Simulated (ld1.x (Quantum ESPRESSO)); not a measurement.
**Pseudopotential generation for Bi: PAW, PBE**

Do these settings give a usable potential? It is generated, then checked for transferability, scattering, ghosts and hardness.

Program: ld1.x (Quantum ESPRESSO) 7.5. Reference atom: PBE, scalar-relativistic, spherical and spin-unpolarised. All values are calculated.

### 1 The atom and the settings

Typed settings, in words:

```json
{
 "element": "bismuth (Bi, Z = 83)",
 "type": "PAW",
 "frozen core": "[Kr] 4d10 4f14",
 "valence charge": "23",
 "reference configuration": "5s2 5p6 5d10 6s2 6p3",
 "partial waves": "5s (bound): rcut 1.05, rcutus 1.30 bohr; 6s (bound): rcut 1.05, rcutus 1.30 bohr; 5p (bound): rcut 1.30, rcutus 1.60 bohr; 6p (bound): rcut 1.30, rcutus 1.60 bohr; 5d (bound): rcut 1.85, rcutus 2.15 bohr; 5d channel at 1.2 Ry: rcut 1.85, rcutus 2.15 bohr",
 "local potential": "all-electron potential smoothed inside 2.05 bohr (lloc = -1)",
 "core correction": "Bessel-smoothed model core inside 1.30 bohr",
 "augmentation charge": "BESSEL, radius 0.75 bohr"
}
```

### 2 The generation run

Bi.in reads:

```
 &input
   title='Bi', zed=83., rel=1, dft='PBE', iswitch=3,
   config='[Xe] 4f14 5d10 6s2 6p3',
   nld=3, rlderiv=2.35, eminld=-14.0, emaxld=5.0, deld=0.04
 /
 &inputp
   pseudotype=3, lpaw=.true., tm=.true., lloc=-1, rcloc=2.05,
   nlcc=.true., new_core_ps=.true., rcore=1.30,
   which_augfun='BESSEL', rmatch_augfun=0.75,
   file_pseudopw='Bi.UPF', file_wfcaegen='ae.wfc', file_wfcncgen='nc.wfc', file_beta='beta', file_chi='chi', file_wfcusgen='us.wfc'
 /
6
5S  1  0   2.00   0.00  1.05  1.30  0.0
6S  2  0   2.00   0.00  1.05  1.30  0.0
5P  2  1   6.00   0.00  1.30  1.60  0.0
6P  3  1   3.00   0.00  1.30  1.60  0.0
5D  3  2  10.00   0.00  1.85  2.15  0.0
5D  3  2   0.00   1.20  1.85  2.15  0.0
 &test
   configts(1)='5s2 5p6 5d10 6s2 6p3'
 /
```

Command:

```sh
$ ld1.x < Bi.in > Bi.out
```

Output in Bi.out (without the banner and most projector matrices):

```text
     Program LD1 v.7.5
     --------------------------- All-electron run ----------------------------

     Bi
     scalar relativistic calculation

     atomic number is 83.00
     dft =PBE   lsd =0 sic =0 latt =0  beta=0.20 tr2=1.0E-14
     Exchange-correlation= PBE
                           (   1   4   3   4   0   0   0)
     mesh =1283 r(mesh) = 100.09897 a.u. xmin = -7.00 dx = 0.01250
     1 Ry =  13.60569312 eV, c = 137.03599908

     n l     nl                  e(Ry)          e(Ha)          e(eV)
     1 0     1S 1( 2.00)     -6665.5073     -3332.7537    -90688.8472
     2 0     2S 1( 2.00)     -1197.5885      -598.7943    -16294.0217
     2 1     2P 1( 6.00)     -1024.1629      -512.0815    -13934.4465
     3 0     3S 1( 2.00)      -289.0843      -144.5421     -3933.1922
     3 1     3P 1( 6.00)      -239.5522      -119.7761     -3259.2741
     4 0     4S 1( 2.00)       -66.3549       -33.1775      -902.8047
     4 1     4P 1( 6.00)       -50.1307       -25.0653      -682.0624
     3 2     3D 1(10.00)      -189.8837       -94.9419     -2583.5000
     5 0     5S 1( 2.00)       -11.5973        -5.7987      -157.7897
     5 1     5P 1( 6.00)        -7.0454        -3.5227       -95.8579
     4 2     4D 1(10.00)       -31.6089       -15.8044      -430.0605
     4 3     4F 1(14.00)       -11.2154        -5.6077      -152.5933
     5 2     5D 1(10.00)        -1.9905        -0.9953       -27.0822
     6 0     6S 1( 2.00)        -1.0640        -0.5320       -14.4766
     6 1     6P 1( 3.00)        -0.3359        -0.1680        -4.5707

     final scf error:  3.7E-15 reached in  29 iterations

     Etot =  -43061.551493 Ry,  -21530.775746 Ha, -585882.255012 eV

     Ekin =   48864.622193 Ry,   24432.311096 Ha,  664837.054127 eV
     Encl = -107661.855134 Ry,  -53830.927567 Ha,-1464814.162009 eV
     Eh   =   16524.784288 Ry,    8262.392144 Ha,  224831.143949 eV
     Exc  =    -789.102840 Ry,    -394.551420 Ha,  -10736.291080 eV

     normalization and overlap integrals

     s(1S/1S) =  1.000000  <r> =   0.0158  <r2> =    0.0003  r(max) =   0.0096
     s(2S/2S) =  1.000000  <r> =   0.0665  <r2> =    0.0052  r(max) =   0.0561
     s(2P/2P) =  1.000000  <r> =   0.0605  <r2> =    0.0045  r(max) =   0.0471
     s(3S/3S) =  1.000000  <r> =   0.1716  <r2> =    0.0337  r(max) =   0.1582
     s(3P/3P) =  1.000000  <r> =   0.1737  <r2> =    0.0350  r(max) =   0.1582
     s(4S/4S) =  1.000000  <r> =   0.3770  <r2> =    0.1603  r(max) =   0.3565
     s(4P/4P) =  1.000000  <r> =   0.4026  <r2> =    0.1841  r(max) =   0.3748
     s(3D/3D) =  1.000000  <r> =   0.1575  <r2> =    0.0290  r(max) =   0.1295
     s(5S/5S) =  1.000000  <r> =   0.8309  <r2> =    0.7730  r(max) =   0.7739
     s(5P/5P) =  1.000000  <r> =   0.9481  <r2> =    1.0130  r(max) =   0.8553
     s(4D/4D) =  1.000000  <r> =   0.4225  <r2> =    0.2059  r(max) =   0.3795
     s(4F/4F) =  1.000000  <r> =   0.4410  <r2> =    0.2322  r(max) =   0.3434
     s(5D/5D) =  1.000000  <r> =   1.2346  <r2> =    1.7660  r(max) =   1.0316
     s(6S/6S) =  1.000000  <r> =   2.1725  <r2> =    5.3476  r(max) =   1.8798
     s(6P/6P) =  1.000000  <r> =   3.0603  <r2> =   10.8777  r(max) =   2.4441

     ------------------------ End of All-electron run ------------------------

     --------------------- Generating PAW atomic setup --------------------

      Generating local potential from pseudized AE potential:
      Matching radius rcloc =   2.0500

      Local pseudo, rcloc= 2.026 Estimated cut-off energy=     6.12 Ry

      Computing core charge for nlcc:

       r > 1.31 : true rho core
      Core charge pseudized with two Bessel functions
      Integrated core pseudo-charge :   1.63
      Wfc-us  5S rcutus= 1.292  Estimated cut-off energy=    33.30 Ry
      Wfc-us  6S rcutus= 1.292  Estimated cut-off energy=    66.43 Ry
      Wfc-us  5P rcutus= 1.618  Estimated cut-off energy=    33.60 Ry
      Wfc-us  6P rcutus= 1.618  Estimated cut-off energy=    62.50 Ry
      Wfc-us  5D rcutus= 2.130  Estimated cut-off energy=    26.94 Ry
      Wfc-us  5D rcutus= 2.130  Estimated cut-off energy=    22.18 Ry

     Required augmentation: BESSEL   radius:    0.750000
     Suggested rho cutoff for augmentation: 174.28 Ry

     Estimated PAW energy =-1173.553229 Ryd

     The PAW screened D coefficients
     0.17999     1.21507     0.00000     0.00000     0.00000     0.00000
     1.21507     0.16848     0.00000     0.00000     0.00000     0.00000
     0.00000     0.00000    -5.17005    -0.48388     0.00000     0.00000
     0.00000     0.00000    -0.48388    -1.44619     0.00000     0.00000
     0.00000     0.00000     0.00000     0.00000    -2.08996    -0.45611
     0.00000     0.00000     0.00000     0.00000    -0.45611     0.29385

     The PAW descreened D coefficients (US)
    -9.69011    -3.76956     0.00000     0.00000     0.00000     0.00000
    -3.76956    -2.32772     0.00000     0.00000     0.00000     0.00000
     0.00000     0.00000     1.52091    -5.05343     0.00000     0.00000
     0.00000     0.00000    -5.05343    -6.54212     0.00000     0.00000
     0.00000     0.00000     0.00000     0.00000    12.54036     7.99627
     0.00000     0.00000     0.00000     0.00000     7.99627     3.69175

     ------------------- End of pseudopotential generation -------------------

     [... the all-electron block is printed once more ...]


     Computing logarithmic derivative in   2.33948
     Computing logarithmic derivative in   2.33948
     Computing the partial wave expansion
     R is outside the sphere for l=    0 j= 0.00
     R is outside the sphere for l=    0 j= 0.00
     R is outside the sphere for l=    1 j= 0.00
     R is outside the sphere for l=    1 j= 0.00
     R is outside the sphere for l=    2 j= 0.00
     R is outside the sphere for l=    2 j= 0.00

     ---------------------- Testing the pseudopotential ----------------------

     Bi
     scalar relativistic calculation

     atomic number is 83.00   valence charge is 23.00
     dft = SLA  PW   PBX  PBC   lsd =0 sic =0 latt =0  beta=0.20 tr2=1.0E-14
     mesh =1283 r(mesh) = 100.09897 xmin = -7.00 dx = 0.01250

     n l     nl             e AE (Ry)        e PS (Ry)    De AE-PS (Ry)
     1 0     5S   1( 2.00)      -11.59733      -11.59697       -0.00036
     2 1     5P   1( 6.00)       -7.04542       -7.04500       -0.00042
     3 2     5D   1(10.00)       -1.99050       -1.99007       -0.00043
     2 0     6S   1( 2.00)       -1.06401       -1.06392       -0.00009
     3 1     6P   1( 3.00)       -0.33594       -0.33594        0.00000

     eps = 9.4E-15  iter = 10

     Etot =  -43061.551493 Ry,  -21530.775746 Ha, -585882.255012 eV
     Etotps = -1173.553230 Ry,    -586.776615 Ha,  -15967.005116 eV

     Ekin =     688.326342 Ry,     344.163171 Ha,    9365.156974 eV
     Encl =   -1426.441375 Ry,    -713.220687 Ha,  -19407.723604 eV
     Ehrt =     353.666236 Ry,     176.833118 Ha,    4811.874274 eV
     Ecxc =    -789.104433 Ry,    -394.552217 Ha,  -10736.312760 eV
     (Ecc =      -2.048613 Ry,      -1.024306 Ha,     -27.872794 eV)

     ---------------------- End of pseudopotential test ----------------------
```

It took 2.2 s on 1 thread of Neoverse-V2, shared host. (Generation and the later configuration tests together.)

Partial waves on a coarse radial grid (AE all-electron, PS pseudo):

```csv
r (bohr),5d AE,5d PS
0.108,0.3469,0.0014
0.215,-0.2143,0.0108
0.322,-0.5201,0.0348
0.430,-0.3061,0.0782
0.538,0.1049,0.1418
0.645,0.4873,0.2225
0.752,0.7660,0.3154
0.860,0.9339,0.4139
0.968,1.0081,0.5081
1.075,1.0146,0.5884
1.182,0.9778,0.6486
1.290,0.9145,0.6842
1.398,0.8378,0.6927
1.505,0.7570,0.6759
1.612,0.6768,0.6382
1.720,0.5996,0.5853
1.828,0.5280,0.5245
1.935,0.4633,0.4630
2.042,0.4050,0.4051
2.150,0.3526,0.3526
2.258,0.3063,0.3063
2.365,0.2659,0.2659
2.472,0.2305,0.2305
2.580,0.1993,0.1993
2.688,0.1721,0.1721
2.795,0.1487,0.1487
```

[end of part 1 of 2]
